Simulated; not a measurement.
# TiCd2: a trial structure relaxed

Where does TiCd2 go from the start given, CaCl2 type (Pnnm, No. 58)?

Computed with an electronic-structure code (DFT PBE, scalar-relativistic, plane waves, PAW, unless a step's input says otherwise).

## (1) Starting point

The structure is orthorhombic, space group Pnnm (No. 58). Conventional cell: a = 5.739 Å, b = 5.914 Å, c = 3.863 Å, α = 90.00°, β = 90.00°, γ = 90.00°. Around Ti (site symmetry 2/m) lie 6 Cd at 2.49 to 2.54 Å. Cd (site symmetry m) has 3 Ti at 2.49 to 2.54 Å as nearest neighbours.

As a file:

```
CELL_PARAMETERS angstrom
5.73909 0.00000 0.00000
0.00000 5.91384 0.00000
0.00000 0.00000 3.86285
ATOMIC_POSITIONS crystal
Ti 0.50000 0.50000 0.50000
Ti 0.00000 0.00000 0.00000
Cd 0.22500 0.82500 0.50000
Cd 0.72500 0.67500 0.00000
Cd 0.77500 0.17500 0.50000
Cd 0.27500 0.32500 0.00000
```

## (2) A first look at the start

input.yaml

```yaml
crystal:
  lattice:
    - [5.7390930498, 0.0, 0.0]
    - [0.0, 5.9138410754, 0.0]
    - [0.0, 0.0, 3.8628510912]
  atoms:
    - { symbol: Ti, position: [0.5, 0.5, 0.5] }
    - { symbol: Ti, position: [0.0, 0.0, 0.0] }
    - { symbol: Cd, position: [0.225, 0.825, 0.5] }
    - { symbol: Cd, position: [0.725, 0.675, 0.0] }
    - { symbol: Cd, position: [0.775, 0.175, 0.5] }
    - { symbol: Cd, position: [0.275, 0.325, 0.0] }
basis:
  ecutwfc: 420
kpoints:
  mp_grid: { grid: [4, 4, 6] }
hamiltonian:
  xc: pbe
scf:
  occupations: { method: gaussian, width: 0.1 }
  lower_state_search: "off"
output:
  forces: true
  stress: true
  eigenvalues: true
```

Command:

```bash
$ dft run input.yaml --threads 1 --pin off --max-ram 2560MiB --backend cpu --events-out ev --progress --plain --runs-dir out
```

The log of the run (excerpt; [...] marks lines left out):

```text
Warning: RAYON_NUM_THREADS=1 ignored (pool sized by the plan → 1); use --threads N
[...]
Pseudopotentials: kind: paw
Pseudopotential: Ti, paw, valence charge 12, recommended cutoff 420 eV (normal), Ti.paw
Pseudopotential: Cd, paw, valence charge 20, recommended cutoff 420 eV (normal), Cd.paw
Functional definition: PBE
[...]
Crystal: 6 atoms, lattice volume = 131.105 Å³
Basis set: ecut = 420 eV, 2569 PW (Γ), exchange–correlation on 80×80×54 points (8 copies of the dense FFT grid, shifted against one another)
Bands: 63, of which v1, the nominal top of the filled ones, is band 52 counted from 1 (51 counted from 0)
Symmetry: 8 space group operations
Space group: Pnnm (ITA 58), of the structure as read, at distance tolerance 5.1e-5 Å
[...]
SCF converged after 8 iterations
Free energy (F): -38010.286808 eV
[...]
E sigma→0 (E₀):  -38010.266672 eV
Entropy (-TS):   -0.040272 eV (-6.712 meV/atom)
Fermi energy:    12.823661 eV
[...]
--- Forces (eV/Å), atoms counted from 1 ---
  atom   1  Ti     0.00000000    -0.00000000    -0.00000000
  atom   2  Ti     0.00000000     0.00000000     0.00000000
  atom   3  Cd     0.38371305     0.27723916    -0.00000000
  atom   4  Cd     0.38371305    -0.27723916    -0.00000000
  atom   5  Cd    -0.38371305    -0.27723916     0.00000000
  atom   6  Cd    -0.38371305     0.27723916     0.00000000
[...]
--- Stress (GPa, compression-positive) ---
       17.430655       0.000000      -0.000000
        0.000000      17.464788       0.000000
       -0.000000       0.000000      17.928891
  P = ⅓ Tr σ = 17.6081 GPa (176.081 kbar)
--- Band table (eV; the first three rows and the last of 36) ---
[...]
```

Wall time 27 s (1 thread of Intel Xeon Platinum 8259CL at 2.50GHz (Skylake/Cascade Lake), shared host); peak memory 0.58 GiB.

From the probe: pressure 17.6 GPa, largest force 0.47 eV/Å, gap on this mesh none (metal). Stress or forces are large, so a loose relaxation on a coarse mesh comes first.

## (3) A loose first relaxation

Edit input.yaml of step 2 so:

```diff
@@ -15,3 +15,3 @@
 kpoints:
-  mp_grid: { grid: [4, 4, 6] }
+  mp_grid: { grid: [4, 4, 4] }
 hamiltonian:
@@ -25 +25,6 @@
   eigenvalues: true
+relax:
+  adjacent_minimum: "off"
+  f_tol: 0.04
+  max_steps: 70
+  cell: { stress_tol: 0.4 }
```

Command:

```bash
$ dft run input.yaml --threads 1 --pin off --max-ram 2560MiB --backend cpu --events-out ev --progress --plain --runs-dir out
```

The log of the run:

```text
Warning: RAYON_NUM_THREADS=1 ignored (pool sized by the plan → 1); use --threads N
Engine: dft, x86_64-unknown-linux-gnu
Pseudopotentials: kind: paw
Pseudopotential: Ti, paw, valence charge 12, recommended cutoff 420 eV (normal), Ti.paw
Pseudopotential: Cd, paw, valence charge 20, recommended cutoff 420 eV (normal), Cd.paw
Functional definition: PBE
  parameter kappa = 0.804
  parameter beta = 0.06672455060314922
  exchange = pbe_x(kappa = kappa, mu = beta*pi^2/3)
  correlation = pbe_c(beta = beta)
Crystal: 6 atoms, lattice volume = 131.105 Å³
Basis set: ecut = 420 eV, 2569 PW (Γ), exchange–correlation on 80×80×54 points (8 copies of the dense FFT grid, shifted against one another)
Bands: 63, of which v1, the nominal top of the filled ones, is band 52 counted from 1 (51 counted from 0)
Symmetry: 8 space group operations
Space group: Pnnm (ITA 58), of the structure as read, at distance tolerance 5.1e-5 Å
k-points: 27 of 64
Non-local potential: Ti, projectors of the file, l = 0: 3, l = 1: 2, l = 2: 3, l = 3: 1
Non-local potential: Cd, projectors of the file, l = 0: 3, l = 1: 2, l = 2: 2, l = 3: 1
PAW form: soft (Blöchl's): semilocal exchange-correlation on the pseudo side does not see the compensation charge
PAW one-centre angular grid: Ti, 590 points (default); XC on 64 Gauss nodes
PAW one-centre angular grid: Cd, 590 points (default); XC on 64 Gauss nodes
Initial density: superposition of atomic densities (neutral atoms: chi_scale 0, normalization atom), corrected by the library's trained network
Initial wavefunctions: pseudopotential atomic-orbital guess
Functional: x = pbe(κ = 0.804, μ = 0.2195149727645171), c = pbe(β = 0.06672455060314922)
SCF iter   1: F=—  HF=-38010.336168 eV  |F-HF|=—  |Δ(HF+E_count)|=         —  Δρ=1.11e-2  dr2=2.48e-1  ethr=1.77e-3  ⟨swp⟩=5.8  Hψ=5534  notcnv=0
preconditioner: auto → LDOS  [metal: Δε(μ)=0.018 eV  Ē_g=8.829 eV  σ=0.100 eV  W_gap=0.10  n_scr=38 (ndim 8)  ℏωp=24.3 eV  f_vac=0.015  D(μ)=8.11/eV (n_scr^D=72)  β→1.0]
SCF iter   2: F=—  HF=-38010.302926 eV  |F-HF|=—  |Δ(HF+E_count)|=   3.32e-2  Δρ=4.84e-3  dr2=2.15e-2  ethr=2.38e-4  ⟨swp⟩=2.0  Hψ=2197  notcnv=0  defer=51
SCF iter   3: F=—  HF=-38010.301630 eV  |F-HF|=—  |Δ(HF+E_count)|=   1.30e-3  Δρ=3.18e-3  dr2=1.41e-2  ethr=2.06e-5  ⟨swp⟩=2.0  Hψ=2692  notcnv=0  defer=51
SCF iter   4: F=—  HF=-38010.298884 eV  |F-HF|=—  |Δ(HF+E_count)|=   2.75e-3  Δρ=6.13e-4  dr2=4.33e-4  ethr=1.36e-5  ⟨swp⟩=2.0  Hψ=1835  notcnv=0  defer=51
SCF iter   5: F=—  HF=-38010.298912 eV  |F-HF|=—  |Δ(HF+E_count)|=   2.84e-5  Δρ=2.33e-4  dr2=5.56e-5  ethr=4.16e-7  ⟨swp⟩=2.0  Hψ=2540  notcnv=0  defer=51
SCF iter   6: F=—  HF=-38010.298953 eV  |F-HF|=—  |Δ(HF+E_count)|=   4.13e-5  Δρ=3.16e-5  dr2=1.12e-6  ethr=5.35e-8  ⟨swp⟩=2.0  Hψ=2412  notcnv=0  defer=51
SCF iter   7: F=—  HF=-38010.298954 eV  |F-HF|=—  |Δ(HF+E_count)|=   3.46e-7  Δρ=1.11e-5  dr2=1.19e-7  ethr=9.62e-11  ⟨swp⟩=8.9  Hψ=6574  notcnv=0
SCF iter   8: F=-38010.298954 eV  HF=-38010.298954 eV  |F-HF|=2.10e-9  |Δ(HF+E_count)|=   6.95e-8  Δρ=3.28e-6  dr2=1.08e-8  ethr=9.62e-11  ⟨swp⟩=4.0  Hψ=4653  notcnv=0
SCF 1 converged in 8 iterations: F = -38010.298954 eV  dr2 = 1.08e-8
relax step   1: F+E_penalty+E_count = -38010.29895384 eV  Δ(F+E_penalty+E_count) = +0.000e0 eV  max|allowed force component| = 3.955e-1 eV/Å  Δτ_max = 0.0000 Å  P = +17.493 GPa  Ω = 131.105 Å³  (8 SCF iters, dr2 threshold 1.00e-7 eV, accepted)
[... from here on, the SCF cycles and remarks between the steps are left out ...]
relax step   2: F+E_penalty+E_count = -38011.71531109 eV  Δ(F+E_penalty+E_count) = -1.416e0 eV  max|allowed force component| = 2.610e-1 eV/Å  Δτ_max = 0.0455 Å  P = +5.863 GPa  Ω = 150.670 Å³  energy of the carried Pulay correction = -5.763e-3 eV  (7 SCF iters, dr2 threshold 6.00e-7 eV, accepted)
relax step   3: F+E_penalty+E_count = -38012.25448405 eV  Δ(F+E_penalty+E_count) = -5.392e-1 eV  max|allowed force component| = 2.654e-1 eV/Å  Δτ_max = 0.1959 Å  P = +0.864 GPa  Ω = 160.752 Å³  energy of the carried Pulay correction = -8.434e-3 eV  (7 SCF iters, dr2 threshold 6.00e-7 eV, accepted)
relax step   4: F+E_penalty+E_count = -38012.61742125 eV  Δ(F+E_penalty+E_count) = -3.629e-1 eV  max|allowed force component| = 2.267e-1 eV/Å  Δτ_max = 0.1999 Å  P = -1.654 GPa  Ω = 163.086 Å³  energy of the carried Pulay correction = -9.026e-3 eV  (7 SCF iters, dr2 threshold 6.00e-7 eV, accepted)
relax step   5: F+E_penalty+E_count = -38012.89056835 eV  Δ(F+E_penalty+E_count) = -2.731e-1 eV  max|allowed force component| = 3.123e-1 eV/Å  Δτ_max = 0.1952 Å  P = -2.426 GPa  Ω = 159.895 Å³  energy of the carried Pulay correction = -8.214e-3 eV  (7 SCF iters, dr2 threshold 6.00e-7 eV, accepted)
relax step   6: F+E_penalty+E_count = -38013.21591040 eV  Δ(F+E_penalty+E_count) = -3.253e-1 eV  max|allowed force component| = 4.522e-1 eV/Å  Δτ_max = 0.0539 Å  P = -2.291 GPa  Ω = 154.430 Å³  energy of the carried Pulay correction = -6.781e-3 eV  (7 SCF iters, dr2 threshold 6.00e-7 eV, accepted)
relax step   7: F+E_penalty+E_count = -38013.59778861 eV  Δ(F+E_penalty+E_count) = -3.819e-1 eV  max|allowed force component| = 3.958e-1 eV/Å  Δτ_max = 0.0324 Å  P = -2.431 GPa  Ω = 148.704 Å³  energy of the carried Pulay correction = -5.220e-3 eV  (7 SCF iters, dr2 threshold 6.00e-7 eV, accepted)
relax step   8: F+E_penalty+E_count = -38013.95961888 eV  Δ(F+E_penalty+E_count) = -3.618e-1 eV  max|allowed force component| = 2.136e-1 eV/Å  Δτ_max = 0.0314 Å  P = -1.640 GPa  Ω = 140.811 Å³  energy of the carried Pulay correction = -2.962e-3 eV  (7 SCF iters, dr2 threshold 6.00e-7 eV, accepted)
relax step   9: F+E_penalty+E_count = -38014.17522423 eV  Δ(F+E_penalty+E_count) = -2.156e-1 eV  max|allowed force component| = 2.675e-1 eV/Å  Δτ_max = 0.0827 Å  P = -0.256 GPa  Ω = 132.451 Å³  energy of the carried Pulay correction = -4.237e-4 eV  (6 SCF iters, dr2 threshold 6.00e-7 eV, accepted)
relax step  10: F+E_penalty+E_count = -38014.39198033 eV  Δ(F+E_penalty+E_count) = -2.168e-1 eV  max|allowed force component| = 2.243e-1 eV/Å  Δτ_max = 0.1424 Å  P = -0.066 GPa  Ω = 127.133 Å³  energy of the carried Pulay correction = +1.277e-3 eV  (6 SCF iters, dr2 threshold 6.00e-7 eV, accepted)
relax step  11: F+E_penalty+E_count = -38014.62732076 eV  Δ(F+E_penalty+E_count) = -2.353e-1 eV  max|allowed force component| = 1.874e-1 eV/Å  Δτ_max = 0.1830 Å  P = +1.063 GPa  Ω = 121.984 Å³  energy of the carried Pulay correction = +2.991e-3 eV  (7 SCF iters, dr2 threshold 6.00e-7 eV, accepted)
relax step  12: F+E_penalty+E_count = -38014.65389412 eV  Δ(F+E_penalty+E_count) = -2.657e-2 eV  max|allowed force component| = 2.275e-1 eV/Å  Δτ_max = 0.1950 Å  P = -0.845 GPa  Ω = 122.081 Å³  energy of the carried Pulay correction = +2.958e-3 eV  (7 SCF iters, dr2 threshold 6.00e-7 eV, accepted)
relax step  13: F+E_penalty+E_count = -38014.69941169 eV  Δ(F+E_penalty+E_count) = -4.552e-2 eV  max|allowed force component| = 3.082e-2 eV/Å  Δτ_max = 0.0594 Å  P = +0.898 GPa  Ω = 123.897 Å³  energy of the carried Pulay correction = +2.346e-3 eV  (6 SCF iters, dr2 threshold 6.00e-7 eV, accepted)
relax step  14: F+E_penalty+E_count = -38014.70828868 eV  Δ(F+E_penalty+E_count) = -8.877e-3 eV  max|allowed force component| = 2.326e-2 eV/Å  Δτ_max = 0.0074 Å  P = -0.145 GPa  Ω = 124.100 Å³  energy of the carried Pulay correction = +2.278e-3 eV  (6 SCF iters, dr2 threshold 6.00e-7 eV, accepted)
relax step  15: F+E_penalty+E_count = -38015.06235621 eV  Δ(F+E_penalty+E_count) = -3.541e-1 eV  max|allowed force component| = 7.782e-2 eV/Å  Δτ_max = 0.0000 Å  P = +3.744 GPa  Ω = 124.100 Å³  stress off target by 1.10e1 GPa  SCF on the basis re-selected at this cell (its energy is not comparable with the rows above)  (7 SCF iters)
relax step  16: F+E_penalty+E_count = -38015.32942754 eV  Δ(F+E_penalty+E_count) = -2.671e-1 eV  max|allowed force component| = 4.926e-2 eV/Å  Δτ_max = 0.0186 Å  P = +2.727 GPa  Ω = 123.234 Å³  energy of the carried Pulay correction = +6.769e-5 eV  (7 SCF iters, dr2 threshold 6.00e-7 eV, accepted)
relax step  17: F+E_penalty+E_count = -38015.43632672 eV  Δ(F+E_penalty+E_count) = -1.069e-1 eV  max|allowed force component| = 1.367e-3 eV/Å  Δτ_max = 0.0087 Å  P = +0.445 GPa  Ω = 125.745 Å³  energy of the carried Pulay correction = -8.363e-4 eV  (7 SCF iters, dr2 threshold 6.00e-7 eV, accepted)
relax step  18: F+E_penalty+E_count = -38015.44099649 eV  Δ(F+E_penalty+E_count) = -4.670e-3 eV  max|allowed force component| = 1.073e-2 eV/Å  Δτ_max = 0.0057 Å  P = +0.043 GPa  Ω = 126.282 Å³  energy of the carried Pulay correction = -1.021e-3 eV  (6 SCF iters, dr2 threshold 6.00e-7 eV, accepted)
relax step  19: F+E_penalty+E_count = -38015.44233895 eV  Δ(F+E_penalty+E_count) = -1.342e-3 eV  max|allowed force component| = 1.073e-2 eV/Å  Δτ_max = 0.0000 Å  P = +0.064 GPa  Ω = 126.282 Å³  stress off target by 2.79e-1 GPa  SCF on the basis re-selected at this cell (its energy is not comparable with the rows above)  (6 SCF iters)
basis re-selected at this cell: Δ(F+E_penalty+E_count) = -1.342e-3 eV, ΔP = +0.021 GPa vs the last step (what re-selecting the basis moved, of the pressure what is left beyond the Pulay correction that the steps carried, after the strain that the cell walked since its last selection, with what the two solves' SCF thresholds leave and, on support functions, any second-order correction that the steps lacked; it is no measure of the basis error at this ecutwfc). The dense FFT grid was sized anew with the basis: this SCF ran on 54×36×24 points, the steps before it on 50×36×24, so part of this shift can come from that change (see relax.cell in the input reference). This SCF's stress stands 2.79e-1 GPa from its target on what of the cell is left free (relax.cell.stress_tol is 4.00e-1 GPa) and its largest allowed force component is 1.07e-2 eV/Å (relax.f_tol is 4.00e-2 eV/Å): within both
SCF converged after 6 iterations
Free energy (F): -38015.442339 eV
Harris-Foulkes:  -38015.442339 eV  (|F-HF|=2.18e-11)
Internal energy: -38015.411246 eV  (E = F + TS)
E sigma→0 (E₀):  -38015.426792 eV
Entropy (-TS):   -0.031093 eV (-5.182 meV/atom)
Fermi energy:    13.543511 eV
--- Per-component energies (eV) ---
  E_band       = -1968.867395
  E_kinetic    = 2559.756197
  E_local      = -14103.320070  (includes V_loc(G=0)·N_el)
  E_nonlocal   = 144.575376
  E_hartree    = 6525.351078
  E_xc         = -902.954525
  E_vxc        = -1131.991771  (∫ρ·V_xc dr)
  E_paw        = -18419.830673  (= ΣΔE_a)
  E_vpaw       = -2488.589793  (= ΣTr[D̂ρ^β])
  E_aug_tail   = 0.000304  (compensation charges beyond the density's cutoff)
  E_ewald      = -13818.988933
  E_smearing   = -0.031093  (= −TS)
  E_closure    = 0.000000  (closes the sum)
  Σ components = -38015.442339   (vs F -38015.442339, Δ=0.00e0)
--- Forces (eV/Å), atoms counted from 1 ---
  atom   1  Ti    -0.00000000     0.00000000     0.00000000
  atom   2  Ti     0.00000000     0.00000000    -0.00000000
  atom   3  Cd    -0.00991125    -0.01073053    -0.00000000
  atom   4  Cd    -0.00991125     0.01073053    -0.00000000
  atom   5  Cd     0.00991125     0.01073053     0.00000000
  atom   6  Cd     0.00991125    -0.01073053     0.00000000
  max |Σ_I F_I| component: 3.47e-18 eV/Å
--- Stress (GPa, compression-positive) ---
        0.279004      -0.000000       0.000000
       -0.000000      -0.128228       0.000000
        0.000000       0.000000       0.041431
  P = ⅓ Tr σ = 0.0641 GPa (0.641 kbar)
--- Band table (eV; the first three rows and the last of 27) ---
  k-point 0: bands = ["-89.2569", "-89.2556", "-89.2555", "-89.2542", "-50.3236", "-50.3218", "-50.3047", "-50.3029", "-50.2978", "-50.2965", "-50.2855", "-50.2838", "-50.2801", "-50.2784", "-50.2755", "-50.2741", "-43.8629", "-43.8627", "-20.2423", "-20.2404", "-20.1600", "-20.1600", "-19.8704", "-19.8703", "4.1277", "4.2409", "4.3388", "4.3954", "4.5743", "4.6042", "4.6456", "4.6588", "4.8263", "4.8437", "4.8691", "4.9407", "4.9537", "4.9875", "4.9915", "5.0248", "5.1986", "5.2109", "5.3740", "5.4096", "5.4940", "7.8669", "8.7300", "11.6974", "11.7066", "11.8033", "12.1962", "12.8797", "13.5830", "13.9228", "14.4172", "14.7884", "14.9541", "15.0888", "15.1133", "16.2083", "16.3740", "16.5055", "17.3941"]
[... 3 lines left out ...]
--- Relaxed structure (17 steps of the walk, 17 accepted, 2 SCFs on fresh bases) ---
  F+E_penalty+E_count = -38015.44233895 eV   max|allowed force component| = 1.073e-2 eV/Å   (the final SCF, on the basis selected at the relaxed cell)
  cell:  # Å, volume = 126.2817 Å³
    - [7.9816571365071445, 4.484863509262761e-32, -6.004809905382442e-17]
    - [4.442002915196771e-32, 5.134311137459251, -2.390537450118861e-32]
    - [-4.041698974764572e-17, -1.561470807215008e-32, 3.0815207157885918]
  atoms:
    - { symbol: Ti, position: [0.5, 0.49999999999999994, 0.49999999999999994] }
    - { symbol: Ti, position: [-1.0075479760327046e-18, 2.3222178856439486e-18, 1.2399514076693555e-34] }
    - { symbol: Cd, position: [0.3167107045918634, 1.00099952551113, 0.49999999999999994] }
    - { symbol: Cd, position: [0.8167107045918632, 0.49900047448887014, -7.563722091178449e-18] }
    - { symbol: Cd, position: [0.6832892954081368, -0.0009995255111299704, 0.49999999999999994] }
    - { symbol: Cd, position: [0.1832892954081367, 0.5009995255111298, 7.563722091178449e-18] }
```

Run time: 5.6 min. Hardware: 1 thread of Intel Xeon Platinum 8259CL at 2.50GHz (Skylake/Cascade Lake), shared host; peak memory 0.55 GiB.

Step by step:

| step | E - E(step 1) (eV/cell) | largest force component (eV/Å) | pressure (GPa) | volume (Å³) |
| --- | --- | --- | --- | --- |
| 1 | 0.0000 | 0.3955 | 17.49 | 131.11 |
| 2 | -1.4164 | 0.2610 | 5.86 | 150.67 |
| 3 | -1.9555 | 0.2654 | 0.86 | 160.75 |
| 4 | -2.3185 | 0.2267 | -1.65 | 163.09 |
| 5 | -2.5916 | 0.3123 | -2.43 | 159.89 |
| 6 | -2.9170 | 0.4522 | -2.29 | 154.43 |
| 7 | -3.2988 | 0.3958 | -2.43 | 148.70 |
| 8 | -3.6607 | 0.2136 | -1.64 | 140.81 |
| 9 | -3.8763 | 0.2675 | -0.26 | 132.45 |
| 10 | -4.0930 | 0.2243 | -0.07 | 127.13 |
| 11 | -4.3284 | 0.1874 | 1.06 | 121.98 |
| 12 | -4.3549 | 0.2275 | -0.84 | 122.08 |
| 13 | -4.4005 | 0.0308 | 0.90 | 123.90 |
| 14 | -4.4093 | 0.0233 | -0.15 | 124.10 |
| 15 | -4.7634 | 0.0778 | 3.74 | 124.10 |
| 16 | -5.0305 | 0.0493 | 2.73 | 123.23 |
| 17 | -5.1374 | 0.0014 | 0.44 | 125.74 |
| 18 | -5.1420 | 0.0107 | 0.04 | 126.28 |
| 19 | -5.1434 | 0.0107 | 0.06 | 126.28 |

Step 1 is the start. Steps 15, 19 each repeat the geometry before them on a plane-wave basis chosen anew, so the energy can jump there without any move.

|  | before | after | change |
| --- | --- | --- | --- |
| a (Å) | 5.739 | 7.982 | +39.1 % |
| b (Å) | 5.914 | 5.134 | -13.2 % |
| c (Å) | 3.863 | 3.082 | -20.2 % |
| volume (Å³/atom) | 21.85 | 21.05 | -3.7 % |
| shortest distance (Å) | 2.487 | 2.926 | +17.7 % |
| space group (0.01 Å) | Pnnm | Pnnm | same |

The run keeps the 8 symmetry operations of the start, so it could not have lowered the symmetry.

(Part 1 of 3 ends here.)
